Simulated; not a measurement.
# Ga2TeO3: what a guessed cell relaxes into

The task: take a trial cell of Ga2TeO3 to zero force and stress.

Program: an electronic-structure code. Level of theory: DFT PBE, scalar-relativistic, plane waves, PAW. These are calculated values, not measurements.

### 1 Starting point

It takes space group P6/mmm (No. 191, hexagonal). Conventional cell: a = 5.767 Å, b = 5.767 Å, c = 3.239 Å, α = 90.00°, β = 90.00°, γ = 120.00°. Ga (site symmetry -6m2) has 6 O at 2.32 Å and 5 Ga at 3.24 to 3.33 Å and 3 Te at 3.33 Å as nearest neighbours. Te (site symmetry 6/mmm) is surrounded by 2 Te at 3.24 Å and 12 O at 3.31 Å and 6 Ga at 3.33 Å. O (site symmetry mmm) has 4 Ga at 2.32 Å as nearest neighbours.

Structure file:

```
Ga Te O
1.0
     5.76742    0.00000    0.00000
    -2.88371    4.99473    0.00000
     0.00000    0.00000    3.23948
Ga Te O
2 1 3
Direct
  0.33333 0.66667 0.00000
  0.66667 0.33333 0.00000
  0.00000 0.00000 0.00000
  0.50000 0.00000 0.50000
  0.50000 0.50000 0.50000
  0.00000 0.50000 0.50000
```

Recipe of the guess: species swapped into a database cell of LuB2Os3 (P6/mmm, No. 191), with Te on the Lu sites, Ga on the B sites and O on the Os sites. Lengths come from tabulated atomic sizes and are only a guess.

### 2 A first look at the guess

input.yaml reads:

```yaml
crystal:
  lattice:
    - [5.7674171, 0.0, 0.0]
    - [-2.88370855, 4.99472972, 0.0]
    - [0.0, 0.0, 3.23948004]
  atoms:
    - { symbol: Ga, position: [0.33333333, 0.66666667, 0.0] }
    - { symbol: Ga, position: [0.66666667, 0.33333333, 0.0] }
    - { symbol: Te, position: [0.0, 0.0, 0.0] }
    - { symbol: O, position: [0.5, 0.0, 0.5] }
    - { symbol: O, position: [0.5, 0.5, 0.5] }
    - { symbol: O, position: [0.0, 0.5, 0.5] }
basis:
  ecutwfc: 420
kpoints:
  mp_grid: { grid: [3, 3, 6] }
hamiltonian:
  xc: pbe
scf:
  occupations: { method: gaussian, width: 0.1 }
  lower_state_search: "off"
output:
  forces: true
  stress: true
  eigenvalues: true
```

Run with:

```sh
$ dft run input.yaml --threads 1 --pin off --max-ram 2560MiB --backend cpu --events-out ev --progress --plain --runs-dir out
```

Standard output, shortened:

```text
Warning: RAYON_NUM_THREADS=1 ignored (pool sized by the plan → 1); use --threads N
[...]
Pseudopotentials: kind: paw
Pseudopotential: Ga, paw, valence charge 13, recommended cutoff 420 eV (normal), Ga.paw
Pseudopotential: Te, paw, valence charge 16, recommended cutoff 420 eV (normal), Te.paw
Pseudopotential: O, paw, valence charge 6, recommended cutoff 420 eV (normal), O.paw
Functional definition: PBE
[...]
Crystal: 6 atoms, lattice volume = 93.319 Å³
Basis set: ecut = 420 eV, 1835 PW (Γ), exchange–correlation on 80×80×48 points (8 copies of the dense FFT grid, shifted against one another)
Bands: 36, of which v1, the nominal top of the filled ones, is band 30 counted from 1 (29 counted from 0)
Symmetry: 24 space group operations
Space group: P6/mmm (ITA 191), of the structure as read, at distance tolerance 4.5e-5 Å
k-points: 12 of 54
[...]
SCF iter   1: F=—  HF=-16243.263389 eV  |F-HF|=—  |Δ(HF+E_count)|=         —  Δρ=3.78e-3  dr2=2.39e-2  ethr=1.77e-3  ⟨swp⟩=6.4  Hψ=1901  notcnv=0
[...]
SCF iter   8: F=-16243.256221 eV  HF=-16243.256221 eV  |F-HF|=6.57e-8  |Δ(HF+E_count)|=   4.35e-7  Δρ=9.61e-6  dr2=9.55e-8  ethr=1.67e-10  ⟨swp⟩=7.1  Hψ=2111  notcnv=0
[...]
SCF converged after 8 iterations
Free energy (F): -16243.256221 eV
[...]
E sigma→0 (E₀):  -16243.242541 eV
Entropy (-TS):   -0.027359 eV (-4.560 meV/atom)
Fermi energy:    7.910528 eV
[...]
--- Forces (eV/Å), atoms counted from 1 ---
  atom   1  Ga    -0.00000000     0.00000000     0.00000000
  atom   2  Ga    -0.00000000    -0.00000000     0.00000000
  atom   3  Te    -0.00000000     0.00000000     0.00000000
  atom   4  O     -0.00000000    -0.00000000     0.00000000
  atom   5  O      0.00000000    -0.00000000     0.00000000
  atom   6  O     -0.00000000     0.00000000     0.00000000
[...]
--- Stress (GPa, compression-positive) ---
       -8.417683       0.000000       0.000000
        0.000000      -8.417683       0.000000
        0.000000       0.000000     -35.794009
  P = ⅓ Tr σ = -17.5431 GPa (-175.431 kbar)
--- Band table (eV; the first three rows and the last of 12) ---
[...]
```

Wall time 3 s (1 thread of AMD EPYC 7R43 (Zen 3), shared host); peak memory 0.43 GiB.

The probe gives pressure -17.5 GPa, largest force 0.00 eV/Å, gap on this mesh none (metal). A guess like this is first relaxed loosely on the coarse mesh.

### 3 Coarse relaxation

Changes to input.yaml since step 2:

```diff
@@ -25 +25,6 @@
   eigenvalues: true
+relax:
+  adjacent_minimum: "off"
+  f_tol: 0.04
+  max_steps: 70
+  cell: { stress_tol: 0.4 }
```

Run with:

```sh
$ dft run input.yaml --threads 1 --pin off --max-ram 2560MiB --backend cpu --events-out ev --progress --plain --runs-dir out
```

Standard output:

```text
Warning: RAYON_NUM_THREADS=1 ignored (pool sized by the plan → 1); use --threads N
Engine: dft, x86_64-unknown-linux-gnu
[... 5 set-up lines as earlier in the session ...]
  parameter kappa = 0.804
  parameter beta = 0.06672455060314922
  exchange = pbe_x(kappa = kappa, mu = beta*pi^2/3)
  correlation = pbe_c(beta = beta)
Crystal: 6 atoms, lattice volume = 93.319 Å³
Basis set: ecut = 420 eV, 1835 PW (Γ), exchange–correlation on 80×80×48 points (8 copies of the dense FFT grid, shifted against one another)
Bands: 36, of which v1, the nominal top of the filled ones, is band 30 counted from 1 (29 counted from 0)
[... 2 set-up lines as earlier in the session ...]
k-points: 12 of 54
Non-local potential: Ga, projectors of the file, l = 0: 2, l = 1: 2, l = 2: 3, l = 3: 1
Non-local potential: Te, projectors of the file, l = 0: 2, l = 1: 2, l = 2: 2, l = 3: 2
Non-local potential: O, projectors of the file, l = 0: 2, l = 1: 2, l = 2: 1
PAW form: soft (Blöchl's): semilocal exchange-correlation on the pseudo side does not see the compensation charge
PAW one-centre angular grid: Ga, 590 points (default); XC on 64 Gauss nodes
PAW one-centre angular grid: Te, 590 points (default); XC on 64 Gauss nodes
PAW one-centre angular grid: O, 110 points (default); XC on 64 Gauss nodes
Initial density: superposition of atomic densities (neutral atoms: chi_scale 0, normalization atom), corrected by the library's trained network
Initial wavefunctions: pseudopotential atomic-orbital guess
Functional: x = pbe(κ = 0.804, μ = 0.2195149727645171), c = pbe(β = 0.06672455060314922)
SCF iter   1: F=—  HF=-16243.263389 eV  |F-HF|=—  |Δ(HF+E_count)|=         —  Δρ=3.78e-3  dr2=2.39e-2  ethr=1.77e-3  ⟨swp⟩=6.4  Hψ=1901  notcnv=0
preconditioner: auto → Kerker (q_TF=auto, 2.535 Å⁻¹)  [metal: Δε(μ)=0.053 eV  Ē_g=13.217 eV  σ=0.100 eV  W_gap=0.29  n_scr=32 (ndim 8)  ℏωp=27.2 eV  f_vac=0.000  D(μ)=5.70/eV (n_scr^D=56)]
SCF iter   2: F=—  HF=-16243.260324 eV  |F-HF|=—  |Δ(HF+E_count)|=   3.07e-3  Δρ=2.48e-3  dr2=1.36e-2  ethr=3.98e-5  ⟨swp⟩=1.1  Hψ=529  notcnv=0
SCF iter   3: F=—  HF=-16243.256601 eV  |F-HF|=—  |Δ(HF+E_count)|=   3.72e-3  Δρ=6.85e-4  dr2=8.10e-4  ethr=2.26e-5  ⟨swp⟩=2.0  Hψ=553  notcnv=0  defer=1
SCF iter   4: F=—  HF=-16243.256195 eV  |F-HF|=—  |Δ(HF+E_count)|=   4.07e-4  Δρ=3.95e-4  dr2=1.84e-4  ethr=1.35e-6  ⟨swp⟩=2.0  Hψ=757  notcnv=0  defer=1
SCF iter   5: F=—  HF=-16243.256232 eV  |F-HF|=—  |Δ(HF+E_count)|=   3.77e-5  Δρ=1.96e-4  dr2=3.41e-5  ethr=3.06e-7  ⟨swp⟩=2.0  Hψ=764  notcnv=0  defer=1
SCF iter   6: F=—  HF=-16243.256222 eV  |F-HF|=—  |Δ(HF+E_count)|=   1.05e-5  Δρ=9.71e-5  dr2=6.74e-6  ethr=5.68e-8  ⟨swp⟩=2.4  Hψ=787  notcnv=0  defer=1
SCF iter   7: F=—  HF=-16243.256221 eV  |F-HF|=—  |Δ(HF+E_count)|=   5.96e-7  Δρ=3.15e-5  dr2=9.26e-7  ethr=1.12e-8  ⟨swp⟩=2.0  Hψ=781  notcnv=0  defer=1
SCF iter   8: F=-16243.256221 eV  HF=-16243.256221 eV  |F-HF|=6.57e-8  |Δ(HF+E_count)|=   4.35e-7  Δρ=9.61e-6  dr2=9.55e-8  ethr=1.67e-10  ⟨swp⟩=7.1  Hψ=2111  notcnv=0
SCF 1 converged in 8 iterations: F = -16243.256221 eV  dr2 = 9.55e-8
relax step   1: F+E_penalty+E_count = -16243.25622074 eV  Δ(F+E_penalty+E_count) = +0.000e0 eV  max|allowed force component| = 1.600e-17 eV/Å  Δτ_max = 0.0000 Å  P = -17.543 GPa  Ω = 93.319 Å³  (8 SCF iters, dr2 threshold 1.00e-7 eV, accepted)
Crystal: 6 atoms, lattice volume = 87.381 Å³
Basis set: ecut = 420 eV, 1703 PW (Γ), exchange–correlation on 80×80×48 points (8 copies of the dense FFT grid, shifted against one another)
Initial density: handed on by an earlier stage of this run
Initial wavefunctions: those handed on with the density
iter 1 solved again at ethr=7.63e-5 eV; its pass at ethr=3.10e-3 eV (dr2=4.58e-2 eV) is discarded
SCF iter   1: F=—  HF=-16244.262624 eV  |F-HF|=—  |Δ(HF+E_count)|=         —  Δρ=8.10e-3  dr2=4.48e-2  ethr=7.63e-5  ⟨swp⟩=2.0  Hψ=2185  notcnv=0
preconditioner: auto → Resta (q_TF=auto, 2.563 Å⁻¹)  ε∞=5.2  [insulator: Δε(μ)=0.166 eV  Ē_g=13.741 eV  σ=0.100 eV  W_gap=0.70  n_scr=32 (ndim 8)  ℏωp=28.1 eV  f_vac=0.000  D(μ)=4.50/eV (n_scr^D=44)  ε∞_Penn≈5.2]
SCF iter   2: F=—  HF=-16244.254108 eV  |F-HF|=—  |Δ(HF+E_count)|=   8.52e-3  Δρ=3.72e-3  dr2=1.34e-2  ethr=7.47e-5  ⟨swp⟩=2.0  Hψ=711  notcnv=0
SCF iter   3: F=—  HF=-16244.251283 eV  |F-HF|=—  |Δ(HF+E_count)|=   2.83e-3  Δρ=1.03e-3  dr2=1.10e-3  ethr=2.23e-5  ⟨swp⟩=2.7  Hψ=724  notcnv=0
SCF iter   4: F=—  HF=-16244.250934 eV  |F-HF|=—  |Δ(HF+E_count)|=   3.49e-4  Δρ=3.59e-4  dr2=2.33e-4  ethr=1.83e-6  ⟨swp⟩=2.2  Hψ=659  notcnv=0
SCF iter   5: F=—  HF=-16244.250902 eV  |F-HF|=—  |Δ(HF+E_count)|=   3.15e-5  Δρ=1.25e-4  dr2=8.89e-6  ethr=3.88e-7  ⟨swp⟩=2.1  Hψ=694  notcnv=0
SCF iter   6: F=-16244.250901 eV  HF=-16244.250901 eV  |F-HF|=5.92e-8  |Δ(HF+E_count)|=   1.53e-6  Δρ=1.20e-5  dr2=9.03e-8  ethr=1.00e-9  ⟨swp⟩=5.8  Hψ=2370  notcnv=0
SCF 2 converged in 6 iterations: F = -16244.250901 eV  dr2 = 9.03e-8
relax step   2: F+E_penalty+E_count = -16244.25090058 eV  Δ(F+E_penalty+E_count) = -9.947e-1 eV  max|allowed force component| = 1.850e-17 eV/Å  Δτ_max = 0.0000 Å  P = -14.158 GPa  Ω = 87.381 Å³  energy of the carried Pulay correction = +1.519e-2 eV  (6 SCF iters, dr2 threshold 6.00e-7 eV, accepted)
Crystal: 6 atoms, lattice volume = 80.909 Å³
Basis set: ecut = 420 eV, 1593 PW (Γ), exchange–correlation on 80×80×48 points (8 copies of the dense FFT grid, shifted against one another)
iter 1 solved again at ethr=2.41e-4 eV; its pass at ethr=3.10e-3 eV (dr2=1.45e-1 eV) is discarded
SCF iter   1: F=—  HF=-16244.993366 eV  |F-HF|=—  |Δ(HF+E_count)|=         —  Δρ=1.19e-2  dr2=1.45e-1  ethr=2.41e-4  ⟨swp⟩=1.5  Hψ=2491  notcnv=0
preconditioner: auto → Resta (q_TF=auto, 2.596 Å⁻¹)  ε∞=5.1  [insulator: Δε(μ)=0.129 eV  Ē_g=14.343 eV  σ=0.100 eV  W_gap=0.63  n_scr=32 (ndim 8)  ℏωp=29.2 eV  f_vac=0.000  D(μ)=5.07/eV (n_scr^D=56)  ε∞_Penn≈5.1]
SCF iter   2: F=—  HF=-16244.968132 eV  |F-HF|=—  |Δ(HF+E_count)|=   2.52e-2  Δρ=5.89e-3  dr2=4.90e-2  ethr=2.41e-4  ⟨swp⟩=1.8  Hψ=596  notcnv=0
SCF iter   3: F=—  HF=-16244.960914 eV  |F-HF|=—  |Δ(HF+E_count)|=   7.22e-3  Δρ=1.55e-3  dr2=1.86e-3  ethr=8.17e-5  ⟨swp⟩=2.0  Hψ=758  notcnv=0
SCF iter   4: F=—  HF=-16244.958678 eV  |F-HF|=—  |Δ(HF+E_count)|=   2.24e-3  Δρ=7.18e-4  dr2=2.77e-4  ethr=3.11e-6  ⟨swp⟩=3.3  Hψ=871  notcnv=0
SCF iter   5: F=—  HF=-16244.958701 eV  |F-HF|=—  |Δ(HF+E_count)|=   2.34e-5  Δρ=2.21e-4  dr2=8.98e-5  ethr=4.62e-7  ⟨swp⟩=2.0  Hψ=783  notcnv=0
SCF iter   6: F=—  HF=-16244.958684 eV  |F-HF|=—  |Δ(HF+E_count)|=   1.71e-5  Δρ=5.37e-5  dr2=4.53e-6  ethr=1.50e-7  ⟨swp⟩=2.9  Hψ=806  notcnv=0
SCF iter   7: F=-16244.958683 eV  HF=-16244.958683 eV  |F-HF|=1.10e-7  |Δ(HF+E_count)|=   8.49e-7  Δρ=1.40e-5  dr2=1.85e-7  ethr=1.00e-9  ⟨swp⟩=7.3  Hψ=2165  notcnv=0
SCF 3 converged in 7 iterations: F = -16244.958683 eV  dr2 = 1.85e-7
relax step   3: F+E_penalty+E_count = -16244.95868315 eV  Δ(F+E_penalty+E_count) = -7.078e-1 eV  max|allowed force component| = 1.543e-29 eV/Å  Δτ_max = 0.0000 Å  P = -8.095 GPa  Ω = 80.909 Å³  energy of the carried Pulay correction = +3.315e-2 eV  (7 SCF iters, dr2 threshold 6.00e-7 eV, accepted)
[... 13 lines left out ...]
relax step   4: F+E_penalty+E_count = -16245.16596029 eV  Δ(F+E_penalty+E_count) = -2.073e-1 eV  max|allowed force component| = 1.831e-17 eV/Å  Δτ_max = 0.0000 Å  P = +3.354 GPa  Ω = 74.114 Å³  energy of the carried Pulay correction = +5.366e-2 eV  (8 SCF iters, dr2 threshold 6.00e-7 eV, accepted)
[... 11 lines left out ...]
relax step   5: F+E_penalty+E_count = -16245.17670139 eV  Δ(F+E_penalty+E_count) = -1.074e-2 eV  max|allowed force component| = 3.855e-17 eV/Å  Δτ_max = 0.0000 Å  P = -0.423 GPa  Ω = 76.186 Å³  energy of the carried Pulay correction = +4.704e-2 eV  (6 SCF iters, dr2 threshold 6.00e-7 eV, accepted)
[... 10 lines left out ...]
relax step   6: F+E_penalty+E_count = -16245.17942057 eV  Δ(F+E_penalty+E_count) = -2.719e-3 eV  max|allowed force component| = 2.005e-17 eV/Å  Δτ_max = 0.0000 Å  P = -0.048 GPa  Ω = 75.778 Å³  energy of the carried Pulay correction = +4.845e-2 eV  (6 SCF iters, dr2 threshold 6.00e-7 eV, accepted)
[... 11 lines left out ...]
relax step   7: F+E_penalty+E_count = -16245.17975795 eV  Δ(F+E_penalty+E_count) = -3.374e-4 eV  max|allowed force component| = 2.544e-17 eV/Å  Δτ_max = 0.0000 Å  P = -0.006 GPa  Ω = 75.824 Å³  energy of the carried Pulay correction = +4.826e-2 eV  (6 SCF iters, dr2 threshold 6.00e-7 eV, accepted)
[... 11 lines left out ...]
relax step   8: F+E_penalty+E_count = -16245.16047913 eV  Δ(F+E_penalty+E_count) = +1.928e-2 eV  max|allowed force component| = 1.850e-17 eV/Å  Δτ_max = 0.0000 Å  P = -0.394 GPa  Ω = 75.824 Å³  stress off target by 4.27e-1 GPa  SCF on the basis re-selected at this cell (its energy is not comparable with the rows above)  (6 SCF iters)
[... 12 lines left out ...]
relax step   9: F+E_penalty+E_count = -16245.16152222 eV  Δ(F+E_penalty+E_count) = -1.043e-3 eV  max|allowed force component| = 2.005e-17 eV/Å  Δτ_max = 0.0000 Å  P = +0.004 GPa  Ω = 75.595 Å³  energy of the carried Pulay correction = +7.664e-4 eV  (6 SCF iters, dr2 threshold 4.56e-7 eV, accepted)
iter 1 solved again at ethr=2.50e-8 eV; its pass at ethr=3.10e-3 eV (dr2=1.50e-5 eV) is discarded
SCF iter   1: F=—  HF=-16245.160298 eV  |F-HF|=—  |Δ(HF+E_count)|=         —  Δρ=3.94e-5  dr2=2.42e-7  ethr=2.50e-8  ⟨swp⟩=3.3  Hψ=2854  notcnv=0
preconditioner: auto → Kerker (q_TF=auto, 2.625 Å⁻¹)  [metal: Δε(μ)=0.081 eV  Ē_g=14.959 eV  σ=0.100 eV  W_gap=0.42  n_scr=32 (ndim 8)  ℏωp=30.2 eV  f_vac=0.000  D(μ)=8.09/eV (n_scr^D=98)]
SCF iter   2: F=—  HF=-16245.160255 eV  |F-HF|=—  |Δ(HF+E_count)|=   4.38e-5  Δρ=1.99e-5  dr2=5.66e-8  ethr=4.04e-10  ⟨swp⟩=2.0  Hψ=754  notcnv=0
SCF iter   3: F=—  HF=-16245.160255 eV  |F-HF|=—  |Δ(HF+E_count)|=   8.37e-8  Δρ=4.25e-6  dr2=3.06e-9  ethr=9.44e-11  ⟨swp⟩=2.0  Hψ=731  notcnv=0
iter 4 did not close the SCF: its close was put off for the readings that it lacked (scf_convergence_deferred on its scf_iter line)
SCF iter   4: F=-16245.160255 eV  HF=-16245.160255 eV  |F-HF|=9.99e-10  |Δ(HF+E_count)|=   2.11e-9  Δρ=1.50e-6  dr2=1.23e-9  ethr=5.11e-12  ⟨swp⟩=2.0  Hψ=715  notcnv=0
iter 5 did not close the SCF: its close was put off for the readings that it lacked (scf_convergence_deferred on its scf_iter line)
SCF iter   5: F=-16245.160255 eV  HF=-16245.160255 eV  |F-HF|=1.26e-10  |Δ(HF+E_count)|=  2.07e-10  Δρ=3.17e-7  dr2=1.87e-10  ethr=2.06e-12  ⟨swp⟩=2.0  Hψ=636  notcnv=0
SCF iter   6: F=-16245.160255 eV  HF=-16245.160255 eV  |F-HF|=1.27e-11  |Δ(HF+E_count)|=  1.27e-11  Δρ=1.00e-7  dr2=2.07e-11  ethr=1.00e-12  ⟨swp⟩=2.2  Hψ=1285  notcnv=0
SCF 10 converged in 6 iterations: F = -16245.160255 eV  dr2 = 2.07e-11
relax step  10: F+E_penalty+E_count = -16245.16025479 eV  Δ(F+E_penalty+E_count) = +1.267e-3 eV  max|allowed force component| = 2.005e-17 eV/Å  Δτ_max = 0.0000 Å  P = -0.003 GPa  Ω = 75.595 Å³  stress off target by 5.57e-3 GPa  SCF on the basis re-selected at this cell (its energy is not comparable with the rows above)  (6 SCF iters)
basis re-selected at this cell: Δ(F+E_penalty+E_count) = +1.267e-3 eV, ΔP = -0.008 GPa vs the last step (what re-selecting the basis moved, of the pressure what is left beyond the Pulay correction that the steps carried, after the strain that the cell walked since its last selection, with what the two solves' SCF thresholds leave and, on support functions, any second-order correction that the steps lacked; it is no measure of the basis error at this ecutwfc). This SCF's stress stands 5.57e-3 GPa from its target on what of the cell is left free (relax.cell.stress_tol is 4.00e-1 GPa) and its largest allowed force component is 2.00e-17 eV/Å (relax.f_tol is 4.00e-2 eV/Å): within both
SCF converged after 6 iterations
Free energy (F): -16245.160255 eV
Harris-Foulkes:  -16245.160255 eV  (|F-HF|=1.27e-11)
Internal energy: -16245.119794 eV  (E = F + TS)
E sigma→0 (E₀):  -16245.140025 eV
Entropy (-TS):   -0.040460 eV (-6.743 meV/atom)
Fermi energy:    11.523286 eV
--- Per-component energies (eV) ---
  E_band       = -204.743569
  E_kinetic    = 934.450060
  E_local      = -5122.715077  (includes V_loc(G=0)·N_el)
  E_nonlocal   = 697.987107
  E_hartree    = 2561.059353
  E_xc         = -479.244882
  E_vxc        = -497.540573  (∫ρ·V_xc dr)
  E_paw        = -9130.892046  (= ΣΔE_a)
  E_vpaw       = -1339.050259  (= ΣTr[D̂ρ^β])
  E_aug_tail   = 0.006444  (compensation charges beyond the density's cutoff)
  E_ewald      = -5705.770754
  E_smearing   = -0.040460  (= −TS)
  E_closure    = 0.000000  (closes the sum)
  Σ components = -16245.160255   (vs F -16245.160255, Δ=0.00e0)
--- Forces (eV/Å), atoms counted from 1 ---
  atom   1  Ga     0.00000000    -0.00000000     0.00000000
  atom   2  Ga     0.00000000     0.00000000     0.00000000
  atom   3  Te     0.00000000     0.00000000     0.00000000
  atom   4  O     -0.00000000     0.00000000     0.00000000
  atom   5  O      0.00000000    -0.00000000     0.00000000
  atom   6  O      0.00000000    -0.00000000     0.00000000
  max |Σ_I F_I| component: 4.63e-18 eV/Å
--- Stress (GPa, compression-positive) ---
       -0.005568      -0.000000       0.000000
       -0.000000      -0.005568       0.000000
        0.000000       0.000000       0.000938
  P = ⅓ Tr σ = -0.0034 GPa (-0.034 kbar)
--- Band table (eV; the first three rows and the last of 12) ---
  k-point 0: bands = ["-25.5088", "-25.2864", "-25.2864", "-25.2161", "-25.2161", "-8.4234", "-7.0972", "-7.0972", "-4.0005", "-3.9216", "-3.7477", "-3.7477", "-3.7211", "-3.7211", "-3.6350", "-3.6350", "-3.5085", "-3.5085", "-0.7019", "2.0115", "4.9663", "4.9663", "8.1115", "8.3474", "8.3474", "9.2680", "9.2680", "9.3197", "9.9406", "11.8921", "11.8921", "15.1265", "15.1265", "16.7155", "17.8475", "20.3742"]
  k-point 1: bands = ["-25.4456", "-25.3053", "-25.3053", "-25.2143", "-25.2143", "-8.1750", "-7.0246", "-7.0246", "-3.8796", "-3.8472", "-3.7715", "-3.7715", "-3.7354", "-3.7354", "-3.7059", "-3.7059", "-3.3689", "-3.3689", "-0.2461", "2.3548", "5.4288", "5.4288", "6.0946", "8.1034", "8.1034", "8.5633", "8.5633", "9.4307", "11.7877", "11.8335", "11.8335", "13.9554", "14.8710", "16.2380", "16.2380", "20.7087"]
  k-point 2: bands = ["-25.3430", "-25.3430", "-25.3181", "-25.2107", "-25.2107", "-7.6079", "-6.8837", "-6.8837", "-3.8462", "-3.8462", "-3.7896", "-3.7896", "-3.7056", "-3.7056", "-3.6983", "-3.6418", "-3.1293", "-3.1293", "0.8967", "3.2930", "4.1558", "6.3391", "6.3391", "6.6369", "6.6369", "9.0125", "9.0125", "9.1851", "9.6636", "11.2805", "11.2805", "11.7460", "14.0062", "18.2144", "18.2144", "18.9513"]
  k-point 11: bands = ["-25.3618", "-25.3618", "-25.2539", "-25.2089", "-25.2089", "-7.0343", "-7.0343", "-6.8323", "-3.8927", "-3.8173", "-3.7502", "-3.7502", "-3.6539", "-3.5561", "-3.5561", "-3.5446", "-3.5446", "-3.0057", "2.3575", "3.6092", "3.6092", "5.4811", "5.9635", "6.0538", "6.0538", "8.7636", "8.8960", "8.8960", "9.3729", "11.9129", "11.9129", "13.0852", "13.0852", "18.2375", "18.2375", "18.6293"]
--- Relaxed structure (8 steps of the walk, 8 accepted, 2 SCFs on fresh bases) ---
  F+E_penalty+E_count = -16245.16025479 eV   max|allowed force component| = 2.005e-17 eV/Å   (the final SCF, on the basis selected at the relaxed cell)
  cell:  # Å, volume = 75.5948 Å³
    - [5.590223776767053, 2.448869407420096e-34, 0.0]
    - [-2.7951118883835266, 4.841275803520057, 0.0]
    - [0.0, 0.0, 2.7932053910029047]
  atoms:
    - { symbol: Ga, position: [0.3333333333333333, 0.6666666666666666, 0.0] }
    - { symbol: Ga, position: [0.6666666666666667, 0.3333333333333333, 0.0] }
    - { symbol: Te, position: [3.5178671407618447e-35, 1.6267180420303804e-35, 0.0] }
    - { symbol: O, position: [0.5000000000000001, -1.6729088012485264e-34, 0.5] }
    - { symbol: O, position: [0.5, 0.5, 0.5] }
    - { symbol: O, position: [-5.551115123125783e-17, 0.5, 0.5] }
```

Wall time 20 s (1 thread of AMD EPYC 7R43 (Zen 3), shared host); peak memory 0.42 GiB.

The steps of the relaxation:

```
step  energy from step 1 (eV/cell)  largest force component (eV/Å)  pressure (GPa)  volume (Å³)
   1                        0.0000                          0.0000          -17.54        93.32
   2                       -0.9947                          0.0000          -14.16        87.38
   3                       -1.7025                          0.0000           -8.09        80.91
   4                       -1.9097                          0.0000            3.35        74.11
   5                       -1.9205                          0.0000           -0.42        76.19
   6                       -1.9232                          0.0000           -0.05        75.78
   7                       -1.9235                          0.0000           -0.01        75.82
   8                       -1.9043                          0.0000           -0.39        75.82
   9                       -1.9053                          0.0000            0.00        75.59
  10                       -1.9040                          0.0000            0.00        75.59
```

Step 1 is the start. Steps 8, 10 each repeat the geometry before them on a plane-wave basis chosen anew, so the energy can jump there without any move.

|  | before | after | change |
| --- | --- | --- | --- |
| a (Å) | 5.767 | 5.590 | -3.1 % |
| b (Å) | 5.767 | 5.590 | -3.1 % |
| c (Å) | 3.239 | 2.793 | -13.8 % |
| volume (Å³/atom) | 15.55 | 12.60 | -19.0 % |
| shortest distance (Å) | 2.323 | 2.134 | -8.1 % |
| space group (0.01 Å) | P6/mmm | P6/mmm | same |

The run keeps the 24 symmetry operations of the start, so it could not have lowered the symmetry.

(Part 1 of 2 ends here.)
